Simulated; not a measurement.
# Sn4Se3S: a closer look at a trial structure, part 3 of 3

The task, for Sn4Se3S: compute bands, density of states and charges, tighten the relaxation, test it by its phonons and get its elastic tensor.

DFT PBE, scalar-relativistic, plane waves, PAW. The steps go on from the part before.

## (5) Elastic constants, atoms relaxed

input.yaml

```yaml
crystal:
  lattice:
    - [4.2516104124, 0.0, 0.0]
    - [0.0, 4.2516104124, 0.0]
    - [0.0, 0.0, 12.0174736231]
  atoms:
    - { symbol: Sn, position: [0.0, 0.0, 0.7557654098] }
    - { symbol: Sn, position: [0.5, 0.5, 0.0] }
    - { symbol: Sn, position: [0.0, 0.0, 0.2442345902] }
    - { symbol: Sn, position: [0.5, 0.5, 0.5] }
    - { symbol: Se, position: [0.5, 0.5, 0.2486293844] }
    - { symbol: Se, position: [0.0, 0.0, 0.5] }
    - { symbol: Se, position: [0.5, 0.5, 0.7513706156] }
    - { symbol: S, position: [0.0, 0.0, 0.0] }
basis:
  ecutwfc: 420
kpoints:
  mp_grid: { grid: [8, 8, 4] }
hamiltonian:
  xc: pbe
scf:
  occupations: { method: gaussian, width: 0.02 }
output:
  forces: true
  stress: true
  eigenvalues: true
elastic:
  mode: relaxed_ion
  stencil: two_point
```

Run with:

```
$ dft run input.yaml --threads 1 --pin off --max-ram 2560MiB --backend cpu --events-out ev --progress --plain --runs-dir out
```

Standard output:

```text
Warning: RAYON_NUM_THREADS=1 ignored (pool sized by the plan → 1); use --threads N
[... 10 set-up lines as earlier in the session ...]
Crystal: 8 atoms, lattice volume = 217.230 Å³
Basis set: ecut = 420 eV, 4225 PW (Γ), exchange–correlation on 60×60×162 points (8 copies of the dense FFT grid, shifted against one another)
Bands: 66, of which v1, the nominal top of the filled ones, is band 55 counted from 1 (54 counted from 0)
[... 2 set-up lines as earlier in the session ...]
k-points: 45 of 256
[... 10 set-up lines as earlier in the session ...]
SCF iter   1: F=—  HF=-41409.520682 eV  |F-HF|=—  |Δ(HF+E_count)|=         —  Δρ=6.83e-4  dr2=4.34e-3  ethr=1.77e-3  ⟨swp⟩=6.3  Hψ=11119  notcnv=0  defer=2
preconditioner: auto → Resta (q_TF=auto, 2.436 Å⁻¹)  ε∞=2.9  [insulator: Δε(μ)=0.165 eV  Ē_g=16.425 eV  σ=0.020 eV  W_gap=1.00  n_scr=56 (ndim 8)  ℏωp=22.5 eV  f_vac=0.011  D(μ)=0.00/eV (n_scr^D=0)  ε∞_Penn≈2.9]
SCF iter   2: F=—  HF=-41409.517786 eV  |F-HF|=—  |Δ(HF+E_count)|=   2.90e-3  Δρ=5.43e-4  dr2=9.66e-4  ethr=3.95e-6  ⟨swp⟩=2.4  Hψ=6204  notcnv=0  defer=192
SCF iter   3: F=—  HF=-41409.517717 eV  |F-HF|=—  |Δ(HF+E_count)|=   6.96e-5  Δρ=2.92e-4  dr2=1.97e-4  ethr=8.78e-7  ⟨swp⟩=2.3  Hψ=3653  notcnv=0  defer=192
SCF iter   4: F=—  HF=-41409.517804 eV  |F-HF|=—  |Δ(HF+E_count)|=   8.72e-5  Δρ=1.20e-4  dr2=4.65e-5  ethr=1.79e-7  ⟨swp⟩=2.0  Hψ=5205  notcnv=0  defer=192
SCF iter   5: F=—  HF=-41409.517852 eV  |F-HF|=—  |Δ(HF+E_count)|=   4.83e-5  Δρ=5.75e-5  dr2=7.11e-6  ethr=4.23e-8  ⟨swp⟩=2.0  Hψ=4545  notcnv=0  defer=192
SCF iter   6: F=—  HF=-41409.517878 eV  |F-HF|=—  |Δ(HF+E_count)|=   2.63e-5  Δρ=3.08e-5  dr2=2.38e-6  ethr=6.46e-9  ⟨swp⟩=2.0  Hψ=4789  notcnv=0  defer=192
SCF iter   7: F=—  HF=-41409.517877 eV  |F-HF|=—  |Δ(HF+E_count)|=   9.88e-7  Δρ=1.20e-5  dr2=2.89e-7  ethr=2.16e-9  ⟨swp⟩=2.0  Hψ=5237  notcnv=0  defer=192
SCF iter   8: F=—  HF=-41409.517877 eV  |F-HF|=—  |Δ(HF+E_count)|=   3.82e-8  Δρ=3.02e-6  dr2=2.25e-8  ethr=2.62e-10  ⟨swp⟩=2.0  Hψ=4788  notcnv=0  defer=192
SCF iter   9: F=—  HF=-41409.517877 eV  |F-HF|=—  |Δ(HF+E_count)|=  5.75e-10  Δρ=1.04e-6  dr2=2.83e-9  ethr=2.05e-11  ⟨swp⟩=2.0  Hψ=4564  notcnv=0  defer=192
SCF iter  10: F=—  HF=-41409.517877 eV  |F-HF|=—  |Δ(HF+E_count)|=  3.64e-11  Δρ=1.51e-7  dr2=6.37e-11  ethr=2.57e-12  ⟨swp⟩=2.0  Hψ=4789  notcnv=0  defer=192
SCF iter  11: F=—  HF=-41409.517877 eV  |F-HF|=—  |Δ(HF+E_count)|=  2.91e-11  Δρ=5.55e-8  dr2=8.60e-12  ethr=5.79e-14 (applied; sched 1.00e-12)  ⟨swp⟩=2.0  Hψ=4808  notcnv=0  defer=206
SCF iter  12: F=—  HF=-41409.517877 eV  |F-HF|=—  |Δ(HF+E_count)|=    0.00e0  Δρ=2.12e-8  dr2=1.11e-12  ethr=7.82e-15 (applied; sched 1.00e-12)  ⟨swp⟩=2.0  Hψ=5239  notcnv=0  defer=206
SCF iter  13: F=—  HF=-41409.517877 eV  |F-HF|=—  |Δ(HF+E_count)|=  1.46e-11  Δρ=7.29e-9  dr2=4.24e-13  ethr=1.01e-15 (applied; sched 1.00e-12)  ⟨swp⟩=2.0  Hψ=4789  notcnv=0  defer=206
SCF iter  14: F=-41409.517877 eV  HF=-41409.517877 eV  |F-HF|=0.00e0  |Δ(HF+E_count)|=    0.00e0  Δρ=3.25e-9  dr2=6.42e-14  ethr=1.00e-12  ⟨swp⟩=7.9  Hψ=13877  notcnv=0
SCF 1 converged in 14 iterations: F = -41409.517877 eV  dr2 = 6.42e-14
relax step   1: F+E_penalty+E_count = -41409.51787743 eV  Δ(F+E_penalty+E_count) = +0.000e0 eV  max|allowed force component| = 8.960e-5 eV/Å  Δτ_max = 0.0000 Å  (14 SCF iters, accepted)
[... 2 set-up lines as earlier in the session ...]
iter 1 solved again at ethr=2.08e-7 eV; its pass at ethr=3.10e-3 eV (dr2=2.28e-4 eV) is discarded
SCF iter   1: F=—  HF=-41409.517804 eV  |F-HF|=—  |Δ(HF+E_count)|=         —  Δρ=1.33e-4  dr2=2.79e-5  ethr=2.08e-7  ⟨swp⟩=3.0  Hψ=18570  notcnv=0
preconditioner: auto → Resta (q_TF=auto, 2.436 Å⁻¹)  ε∞=2.9  [insulator: Δε(μ)=0.150 eV  Ē_g=16.426 eV  σ=0.020 eV  W_gap=1.00  n_scr=56 (ndim 8)  ℏωp=22.5 eV  f_vac=0.012  D(μ)=0.00/eV (n_scr^D=0)  ε∞_Penn≈2.9]
SCF iter   2: F=—  HF=-41409.517850 eV  |F-HF|=—  |Δ(HF+E_count)|=   4.59e-5  Δρ=5.14e-5  dr2=3.04e-6  ethr=2.54e-8  ⟨swp⟩=2.0  Hψ=5352  notcnv=0
SCF iter   3: F=—  HF=-41409.517877 eV  |F-HF|=—  |Δ(HF+E_count)|=   2.72e-5  Δρ=1.01e-5  dr2=5.56e-7  ethr=2.77e-9  ⟨swp⟩=2.0  Hψ=5443  notcnv=0
SCF iter   4: F=—  HF=-41409.517877 eV  |F-HF|=—  |Δ(HF+E_count)|=   4.83e-9  Δρ=3.85e-6  dr2=3.04e-8  ethr=5.05e-10  ⟨swp⟩=2.0  Hψ=3400  notcnv=0
SCF iter   5: F=—  HF=-41409.517877 eV  |F-HF|=—  |Δ(HF+E_count)|=   4.67e-8  Δρ=1.10e-6  dr2=2.30e-9  ethr=2.76e-11  ⟨swp⟩=2.0  Hψ=5353  notcnv=0
SCF iter   6: F=—  HF=-41409.517877 eV  |F-HF|=—  |Δ(HF+E_count)|=   3.74e-9  Δρ=2.40e-7  dr2=1.21e-10  ethr=2.09e-12  ⟨swp⟩=2.0  Hψ=5355  notcnv=0
SCF iter   7: F=—  HF=-41409.517877 eV  |F-HF|=—  |Δ(HF+E_count)|=  3.64e-11  Δρ=6.85e-8  dr2=9.71e-12  ethr=1.10e-13 (applied; sched 1.00e-12)  ⟨swp⟩=2.0  Hψ=4995  notcnv=0
SCF iter   8: F=—  HF=-41409.517877 eV  |F-HF|=—  |Δ(HF+E_count)|=  2.18e-11  Δρ=1.91e-8  dr2=1.15e-12  ethr=8.83e-15 (applied; sched 1.00e-12)  ⟨swp⟩=2.0  Hψ=5005  notcnv=0
SCF iter   9: F=—  HF=-41409.517877 eV  |F-HF|=—  |Δ(HF+E_count)|=    0.00e0  Δρ=6.29e-9  dr2=1.06e-13  ethr=1.05e-15 (applied; sched 1.00e-12)  ⟨swp⟩=2.0  Hψ=5445  notcnv=0
SCF iter  10: F=-41409.517877 eV  HF=-41409.517877 eV  |F-HF|=0.00e0  |Δ(HF+E_count)|=  1.46e-11  Δρ=2.48e-9  dr2=9.83e-15  ethr=1.00e-12  ⟨swp⟩=4.0  Hψ=10481  notcnv=0
SCF 2 converged in 10 iterations: F = -41409.517877 eV  dr2 = 9.83e-15
relax step   2: F+E_penalty+E_count = -41409.51787743 eV  Δ(F+E_penalty+E_count) = -2.343e-9 eV  max|allowed force component| = 4.814e-5 eV/Å  Δτ_max = 0.0000 Å  (10 SCF iters, accepted)
iter 1 solved again at ethr=1.84e-7 eV; its pass at ethr=3.10e-3 eV (dr2=2.03e-4 eV) is discarded
SCF iter   1: F=—  HF=-41409.517793 eV  |F-HF|=—  |Δ(HF+E_count)|=         —  Δρ=1.02e-6  dr2=1.72e-9  ethr=1.84e-7  ⟨swp⟩=3.1  Hψ=18915  notcnv=0
eigensolver tolerance schedule: the retry pair's looser diagonalisation over-reported the residual by 118087.26 of it (diagonalisation noise at an unbounded share of the residual, at the tolerance the schedule requests for it); recorded, not acted on — ethr = c·dr2/N_el stays at c = 1.0e-1
SCF iter   2: F=—  HF=-41409.517877 eV  |F-HF|=—  |Δ(HF+E_count)|=   8.43e-5  Δρ=6.54e-7  dr2=9.67e-10  ethr=1.56e-12  ⟨swp⟩=4.0  Hψ=8355  notcnv=0
SCF iter   3: F=—  HF=-41409.517877 eV  |F-HF|=—  |Δ(HF+E_count)|=  2.55e-10  Δρ=3.84e-7  dr2=2.74e-10  ethr=8.79e-13 (applied; sched 1.00e-12)  ⟨swp⟩=1.7  Hψ=3045  notcnv=0
SCF iter   4: F=—  HF=-41409.517877 eV  |F-HF|=—  |Δ(HF+E_count)|=  5.09e-11  Δρ=2.46e-7  dr2=1.03e-10  ethr=2.49e-13 (applied; sched 1.00e-12)  ⟨swp⟩=1.2  Hψ=2982  notcnv=0
SCF iter   5: F=—  HF=-41409.517877 eV  |F-HF|=—  |Δ(HF+E_count)|=  2.18e-11  Δρ=1.74e-7  dr2=4.87e-11  ethr=9.36e-14 (applied; sched 1.00e-12)  ⟨swp⟩=1.0  Hψ=2970  notcnv=0
SCF iter   6: F=—  HF=-41409.517877 eV  |F-HF|=—  |Δ(HF+E_count)|=  7.28e-12  Δρ=1.33e-7  dr2=2.90e-11  ethr=4.43e-14 (applied; sched 1.00e-12)  ⟨swp⟩=1.0  Hψ=2970  notcnv=0
SCF iter   7: F=—  HF=-41409.517877 eV  |F-HF|=—  |Δ(HF+E_count)|=  7.28e-12  Δρ=1.14e-7  dr2=2.10e-11  ethr=2.63e-14 (applied; sched 1.00e-12)  ⟨swp⟩=1.0  Hψ=2970  notcnv=0
SCF iter   8: F=—  HF=-41409.517877 eV  |F-HF|=—  |Δ(HF+E_count)|=  7.28e-12  Δρ=7.69e-8  dr2=9.77e-12  ethr=1.91e-14 (applied; sched 1.00e-12)  ⟨swp⟩=1.0  Hψ=2970  notcnv=0
SCF iter   9: F=—  HF=-41409.517877 eV  |F-HF|=—  |Δ(HF+E_count)|=  1.46e-11  Δρ=6.06e-8  dr2=6.00e-12  ethr=8.88e-15 (applied; sched 1.00e-12)  ⟨swp⟩=1.0  Hψ=2970  notcnv=0
SCF iter  10: F=-41409.517877 eV  HF=-41409.517877 eV  |F-HF|=2.91e-11  |Δ(HF+E_count)|=    0.00e0  Δρ=6.26e-10  dr2=7.13e-16  ethr=1.00e-12  ⟨swp⟩=3.9  Hψ=12259  notcnv=0
SCF 3 converged in 10 iterations: F = -41409.517877 eV  dr2 = 7.13e-16
Crystal: 8 atoms, lattice volume = 216.796 Å³
Symmetry: 8 space group operations
k-points: 75 of 256
iter 1 solved again at ethr=9.83e-6 eV; its pass at ethr=3.10e-3 eV (dr2=1.08e-2 eV) is discarded
SCF iter   1: F=—  HF=-41409.524052 eV  |F-HF|=—  |Δ(HF+E_count)|=         —  Δρ=3.49e-3  dr2=1.23e-2  ethr=9.83e-6  ⟨swp⟩=3.3  Hψ=28779  notcnv=0
preconditioner: auto → Resta (q_TF=auto, 2.437 Å⁻¹)  ε∞=2.9  [insulator: Δε(μ)=0.120 eV  Ē_g=16.394 eV  σ=0.020 eV  W_gap=1.00  n_scr=56 (ndim 8)  ℏωp=22.6 eV  f_vac=0.012  D(μ)=0.00/eV (n_scr^D=0)  ε∞_Penn≈2.9]
SCF iter   2: F=—  HF=-41409.518901 eV  |F-HF|=—  |Δ(HF+E_count)|=   5.15e-3  Δρ=1.65e-3  dr2=2.47e-3  ethr=9.83e-6  ⟨swp⟩=2.0  Hψ=8775  notcnv=0
SCF iter   3: F=—  HF=-41409.517607 eV  |F-HF|=—  |Δ(HF+E_count)|=   1.29e-3  Δρ=2.54e-4  dr2=9.27e-5  ethr=2.24e-6  ⟨swp⟩=2.0  Hψ=9221  notcnv=0
SCF iter   4: F=—  HF=-41409.517620 eV  |F-HF|=—  |Δ(HF+E_count)|=   1.30e-5  Δρ=6.11e-5  dr2=8.99e-6  ethr=8.43e-8  ⟨swp⟩=2.0  Hψ=9075  notcnv=0
SCF iter   5: F=—  HF=-41409.517645 eV  |F-HF|=—  |Δ(HF+E_count)|=   2.52e-5  Δρ=2.48e-5  dr2=2.18e-6  ethr=8.17e-9  ⟨swp⟩=2.0  Hψ=9075  notcnv=0
SCF iter   6: F=—  HF=-41409.517645 eV  |F-HF|=—  |Δ(HF+E_count)|=   1.14e-8  Δρ=1.07e-5  dr2=9.19e-7  ethr=1.98e-9  ⟨swp⟩=2.0  Hψ=5669  notcnv=0
SCF iter   7: F=—  HF=-41409.517645 eV  |F-HF|=—  |Δ(HF+E_count)|=   9.05e-8  Δρ=2.97e-6  dr2=2.60e-8  ethr=8.35e-10  ⟨swp⟩=2.0  Hψ=5502  notcnv=0
SCF iter   8: F=—  HF=-41409.517645 eV  |F-HF|=—  |Δ(HF+E_count)|=   1.47e-8  Δρ=1.04e-6  dr2=3.44e-9  ethr=2.36e-11  ⟨swp⟩=2.0  Hψ=8328  notcnv=0
SCF iter   9: F=—  HF=-41409.517645 eV  |F-HF|=—  |Δ(HF+E_count)|=   2.40e-9  Δρ=3.94e-7  dr2=5.05e-10  ethr=3.13e-12  ⟨swp⟩=2.0  Hψ=9075  notcnv=0
SCF iter  10: F=—  HF=-41409.517645 eV  |F-HF|=—  |Δ(HF+E_count)|=  2.04e-10  Δρ=1.05e-7  dr2=2.30e-11  ethr=4.59e-13 (applied; sched 1.00e-12)  ⟨swp⟩=2.0  Hψ=9075  notcnv=0
SCF iter  11: F=—  HF=-41409.517645 eV  |F-HF|=—  |Δ(HF+E_count)|=  5.82e-11  Δρ=3.24e-8  dr2=2.52e-12  ethr=2.09e-14 (applied; sched 1.00e-12)  ⟨swp⟩=2.0  Hψ=9075  notcnv=0
SCF iter  12: F=—  HF=-41409.517645 eV  |F-HF|=—  |Δ(HF+E_count)|=  1.46e-11  Δρ=1.07e-8  dr2=3.95e-13  ethr=2.29e-15 (applied; sched 1.00e-12)  ⟨swp⟩=2.0  Hψ=7950  notcnv=0
SCF iter  13: F=-41409.517645 eV  HF=-41409.517645 eV  |F-HF|=2.18e-11  |Δ(HF+E_count)|=  7.28e-12  Δρ=3.76e-9  dr2=4.57e-14  ethr=1.00e-12  ⟨swp⟩=5.0  Hψ=17881  notcnv=0
SCF 4 converged in 13 iterations: F = -41409.517645 eV  dr2 = 4.57e-14
relax step   1: F+E_penalty+E_count = -41409.51764527 eV  Δ(F+E_penalty+E_count) = +0.000e0 eV  max|allowed force component| = 4.795e-4 eV/Å  Δτ_max = 0.0000 Å  (13 SCF iters, accepted)
[... from here on, the SCF cycles and remarks between the steps are left out ...]
relax step   2: F+E_penalty+E_count = -41409.51764535 eV  Δ(F+E_penalty+E_count) = -7.548e-8 eV  max|allowed force component| = 7.419e-5 eV/Å  Δτ_max = 0.0001 Å  (8 SCF iters, accepted)
relax step   3: F+E_penalty+E_count = -41409.51764535 eV  Δ(F+E_penalty+E_count) = -3.398e-9 eV  max|allowed force component| = 8.875e-7 eV/Å  Δτ_max = 0.0000 Å  (7 SCF iters, accepted)
relax step   1: F+E_penalty+E_count = -41409.51764083 eV  Δ(F+E_penalty+E_count) = +0.000e0 eV  max|allowed force component| = 3.719e-4 eV/Å  Δτ_max = 0.0000 Å  (13 SCF iters, accepted)
relax step   2: F+E_penalty+E_count = -41409.51764089 eV  Δ(F+E_penalty+E_count) = -6.495e-8 eV  max|allowed force component| = 1.247e-4 eV/Å  Δτ_max = 0.0001 Å  (8 SCF iters, accepted)
relax step   3: F+E_penalty+E_count = -41409.51764090 eV  Δ(F+E_penalty+E_count) = -3.420e-9 eV  max|allowed force component| = 1.540e-5 eV/Å  Δτ_max = 0.0000 Å  (7 SCF iters, accepted)
relax step   1: F+E_penalty+E_count = -41409.51753424 eV  Δ(F+E_penalty+E_count) = +0.000e0 eV  max|allowed force component| = 1.510e-3 eV/Å  Δτ_max = 0.0000 Å  (13 SCF iters, accepted)
relax step   2: F+E_penalty+E_count = -41409.51753490 eV  Δ(F+E_penalty+E_count) = -6.598e-7 eV  max|allowed force component| = 6.099e-4 eV/Å  Δτ_max = 0.0005 Å  (9 SCF iters, accepted)
SCF iter   1: F=—  HF=-41409.517475 eV  |F-HF|=—  |Δ(HF+E_count)|=         —  Δρ=5.16e-6  dr2=5.10e-8  ethr=3.86e-10  ⟨swp⟩=4.1  Hψ=8527  notcnv=0  defer=2
SCF iter   2: F=—  HF=-41409.517535 eV  |F-HF|=—  |Δ(HF+E_count)|=   6.00e-5  Δρ=2.09e-6  dr2=9.82e-9  ethr=4.64e-11  ⟨swp⟩=2.0  Hψ=5805  notcnv=0  defer=2
SCF iter   3: F=—  HF=-41409.517535 eV  |F-HF|=—  |Δ(HF+E_count)|=   1.99e-9  Δρ=7.90e-7  dr2=1.39e-9  ethr=8.93e-12  ⟨swp⟩=2.0  Hψ=5147  notcnv=0  defer=2
SCF iter   4: F=—  HF=-41409.517535 eV  |F-HF|=—  |Δ(HF+E_count)|=  8.73e-11  Δρ=1.98e-7  dr2=1.18e-10  ethr=1.26e-12  ⟨swp⟩=2.0  Hψ=5237  notcnv=0  defer=2
SCF iter   5: F=—  HF=-41409.517535 eV  |F-HF|=—  |Δ(HF+E_count)|=  5.82e-11  Δρ=9.39e-8  dr2=2.67e-11  ethr=1.07e-13 (applied; sched 1.00e-12)  ⟨swp⟩=2.0  Hψ=4789  notcnv=0  defer=160
SCF iter   6: F=—  HF=-41409.517535 eV  |F-HF|=—  |Δ(HF+E_count)|=    0.00e0  Δρ=2.32e-8  dr2=7.49e-13  ethr=2.43e-14 (applied; sched 1.00e-12)  ⟨swp⟩=2.0  Hψ=5231  notcnv=0  defer=204
SCF iter   7: F=—  HF=-41409.517535 eV  |F-HF|=—  |Δ(HF+E_count)|=  7.28e-12  Δρ=8.94e-9  dr2=1.18e-13  ethr=1.00e-12  ⟨swp⟩=5.0  Hψ=11039  notcnv=0
SCF iter   8: F=-41409.517535 eV  HF=-41409.517535 eV  |F-HF|=7.28e-12  |Δ(HF+E_count)|=    0.00e0  Δρ=2.28e-9  dr2=1.51e-14  ethr=1.00e-12  ⟨swp⟩=4.2  Hψ=10567  notcnv=0
SCF 14 converged in 8 iterations: F = -41409.517535 eV  dr2 = 1.51e-14
relax step   3: F+E_penalty+E_count = -41409.51753498 eV  Δ(F+E_penalty+E_count) = -8.116e-8 eV  max|allowed force component| = 4.963e-5 eV/Å  Δτ_max = 0.0001 Å  (8 SCF iters, accepted)
iter 1 solved again at ethr=1.00e-12 eV; its pass at ethr=3.10e-3 eV (dr2=4.47e-10 eV) is discarded
SCF iter   1: F=—  HF=-41409.517475 eV  |F-HF|=—  |Δ(HF+E_count)|=         —  Δρ=5.81e-7  dr2=4.53e-10  ethr=1.00e-12  ⟨swp⟩=2.0  Hψ=10392  notcnv=0
SCF iter   2: F=—  HF=-41409.517535 eV  |F-HF|=—  |Δ(HF+E_count)|=   6.00e-5  Δρ=3.34e-7  dr2=2.82e-10  ethr=4.12e-13 (applied; sched 1.00e-12)  ⟨swp⟩=3.0  Hψ=6155  notcnv=0
SCF iter   3: F=—  HF=-41409.517535 eV  |F-HF|=—  |Δ(HF+E_count)|=  5.82e-11  Δρ=2.03e-7  dr2=7.21e-11  ethr=2.56e-13 (applied; sched 1.00e-12)  ⟨swp⟩=1.8  Hψ=3102  notcnv=0
SCF iter   4: F=—  HF=-41409.517535 eV  |F-HF|=—  |Δ(HF+E_count)|=  7.28e-12  Δρ=1.36e-7  dr2=2.66e-11  ethr=6.55e-14 (applied; sched 1.00e-12)  ⟨swp⟩=1.4  Hψ=2992  notcnv=0
SCF iter   5: F=—  HF=-41409.517535 eV  |F-HF|=—  |Δ(HF+E_count)|=  2.18e-11  Δρ=1.03e-7  dr2=1.41e-11  ethr=2.42e-14 (applied; sched 1.00e-12)  ⟨swp⟩=1.0  Hψ=2970  notcnv=0
SCF iter   6: F=—  HF=-41409.517535 eV  |F-HF|=—  |Δ(HF+E_count)|=    0.00e0  Δρ=7.50e-8  dr2=7.53e-12  ethr=1.28e-14 (applied; sched 1.00e-12)  ⟨swp⟩=1.0  Hψ=2970  notcnv=0
SCF iter   7: F=—  HF=-41409.517535 eV  |F-HF|=—  |Δ(HF+E_count)|=  1.46e-11  Δρ=4.27e-8  dr2=2.44e-12  ethr=6.85e-15 (applied; sched 1.00e-12)  ⟨swp⟩=1.2  Hψ=2983  notcnv=0
SCF iter   8: F=—  HF=-41409.517535 eV  |F-HF|=—  |Δ(HF+E_count)|=    0.00e0  Δρ=3.23e-8  dr2=1.40e-12  ethr=2.22e-15 (applied; sched 1.00e-12)  ⟨swp⟩=1.0  Hψ=2970  notcnv=0
SCF iter   9: F=—  HF=-41409.517535 eV  |F-HF|=—  |Δ(HF+E_count)|=    0.00e0  Δρ=1.60e-8  dr2=3.39e-13  ethr=1.27e-15 (applied; sched 1.00e-12)  ⟨swp⟩=1.6  Hψ=3046  notcnv=0
SCF iter  10: F=-41409.517535 eV  HF=-41409.517535 eV  |F-HF|=0.00e0  |Δ(HF+E_count)|=    0.00e0  Δρ=1.80e-10  dr2=8.36e-17  ethr=1.00e-12  ⟨swp⟩=2.8  Hψ=9695  notcnv=0
SCF 15 converged in 10 iterations: F = -41409.517535 eV  dr2 = 8.36e-17
Basis set: ecut = 420 eV, 4257 PW (Γ), exchange–correlation on 60×60×162 points (8 copies of the dense FFT grid, shifted against one another)
iter 1 solved again at ethr=1.44e-5 eV; its pass at ethr=3.10e-3 eV (dr2=1.59e-2 eV) is discarded
SCF iter   1: F=—  HF=-41409.523070 eV  |F-HF|=—  |Δ(HF+E_count)|=         —  Δρ=3.52e-3  dr2=1.40e-2  ethr=1.44e-5  ⟨swp⟩=3.1  Hψ=16410  notcnv=0
preconditioner: auto → Resta (q_TF=auto, 2.435 Å⁻¹)  ε∞=2.9  [insulator: Δε(μ)=0.156 eV  Ē_g=16.459 eV  σ=0.020 eV  W_gap=1.00  n_scr=56 (ndim 8)  ℏωp=22.5 eV  f_vac=0.012  D(μ)=0.00/eV (n_scr^D=0)  ε∞_Penn≈2.9]
SCF iter   2: F=—  HF=-41409.518629 eV  |F-HF|=—  |Δ(HF+E_count)|=   4.44e-3  Δρ=1.68e-3  dr2=3.01e-3  ethr=1.27e-5  ⟨swp⟩=3.0  Hψ=5424  notcnv=0
SCF iter   3: F=—  HF=-41409.517505 eV  |F-HF|=—  |Δ(HF+E_count)|=   1.12e-3  Δρ=2.29e-4  dr2=1.08e-4  ethr=2.74e-6  ⟨swp⟩=2.4  Hψ=5575  notcnv=0
SCF iter   4: F=—  HF=-41409.517464 eV  |F-HF|=—  |Δ(HF+E_count)|=   4.13e-5  Δρ=6.12e-5  dr2=2.10e-5  ethr=9.79e-8  ⟨swp⟩=2.0  Hψ=5445  notcnv=0
SCF iter   5: F=—  HF=-41409.517511 eV  |F-HF|=—  |Δ(HF+E_count)|=   4.69e-5  Δρ=3.03e-5  dr2=4.88e-6  ethr=1.91e-8  ⟨swp⟩=2.0  Hψ=5444  notcnv=0
SCF iter   6: F=—  HF=-41409.517538 eV  |F-HF|=—  |Δ(HF+E_count)|=   2.70e-5  Δρ=1.35e-5  dr2=5.46e-7  ethr=4.44e-9  ⟨swp⟩=2.0  Hψ=3312  notcnv=0
SCF iter   7: F=—  HF=-41409.517538 eV  |F-HF|=—  |Δ(HF+E_count)|=   3.71e-8  Δρ=3.70e-6  dr2=3.84e-8  ethr=4.96e-10  ⟨swp⟩=2.0  Hψ=5442  notcnv=0
SCF iter   8: F=—  HF=-41409.517538 eV  |F-HF|=—  |Δ(HF+E_count)|=   2.02e-8  Δρ=1.13e-6  dr2=3.95e-9  ethr=3.49e-11  ⟨swp⟩=2.0  Hψ=4994  notcnv=0
SCF iter   9: F=—  HF=-41409.517538 eV  |F-HF|=—  |Δ(HF+E_count)|=   2.39e-9  Δρ=3.77e-7  dr2=4.63e-10  ethr=3.59e-12  ⟨swp⟩=2.0  Hψ=5443  notcnv=0
Step cancelled. What follows is not a result of the run: it is the report of the last solve that finished, which converged after 10 SCF iterations.
Free energy (F): -41409.517535 eV
Harris-Foulkes:  -41409.517535 eV  (|F-HF|=0.00e0)
Internal energy: -41409.517535 eV  (E = F + TS)
E sigma→0 (E₀):  -41409.517535 eV
Fermi energy:    8.877553 eV
--- Per-component energies (eV) ---
  E_band       = -1560.488078
  E_kinetic    = 1198.651014
  E_local      = -11721.052105  (includes V_loc(G=0)·N_el)
  E_nonlocal   = -1890.334431
  E_hartree    = 6181.807069
  E_xc         = -1942.606880
  E_vxc        = -767.561707  (∫ρ·V_xc dr)
  E_paw        = -22863.725054  (= ΣΔE_a)
  E_vpaw       = -743.803146  (= ΣTr[D̂ρ^β])
  E_aug_tail   = -0.001842  (compensation charges beyond the density's cutoff)
  E_ewald      = -10372.255307
  E_smearing   = -0.000000  (= −TS)
  E_closure    = 0.000000  (closes the sum)
  Σ components = -41409.517535   (vs F -41409.517535, Δ=0.00e0)
--- Forces (eV/Å), atoms counted from 1 ---
  atom   1  Sn     0.00000000     0.00000000     0.00004964
  atom   2  Sn     0.00000000     0.00000000     0.00000000
  atom   3  Sn     0.00000000     0.00000000    -0.00004964
  atom   4  Sn     0.00000000     0.00000000     0.00000000
  atom   5  Se    -0.00000000     0.00000000     0.00002445
  atom   6  Se    -0.00000000    -0.00000000     0.00000000
  atom   7  Se    -0.00000000     0.00000000    -0.00002445
  atom   8  S     -0.00000000    -0.00000000     0.00000000
  max |Σ_I F_I| component: 5.42e-20 eV/Å
--- Stress (GPa, compression-positive) ---
        0.025357       0.000000       0.000000
        0.000000       0.025357       0.000000
        0.000000       0.000000       0.251198
  P = ⅓ Tr σ = 0.1006 GPa (1.006 kbar)
End of that report.
Error: SIGTERM received: cancelled by the caller after 9 completed SCF iterations
```

Wall time 26 min (1 thread of Arm Neoverse N1, shared host).

Time ran out before the run ended; nothing from it is used below.

## (6) Results

The summary covers parts 1 to 3.

| quantity | value |
| --- | --- |
| gap | 0.09 eV, indirect on the path |
| Bader charges | Sn +0.87 to +0.96, Se -0.87, S -1.00 e |

It has a gap of 0.09 eV, with the valence top between X and M and the conduction bottom between X and M on the path. Of the projected weight, the top eV of the valence band is Se 4p (47 %) and Sn 5s (24 %), and the lowest eV of the conduction band Sn 5p (73 %). By Bader's charges (1.0 e at most) the bonding is polar.
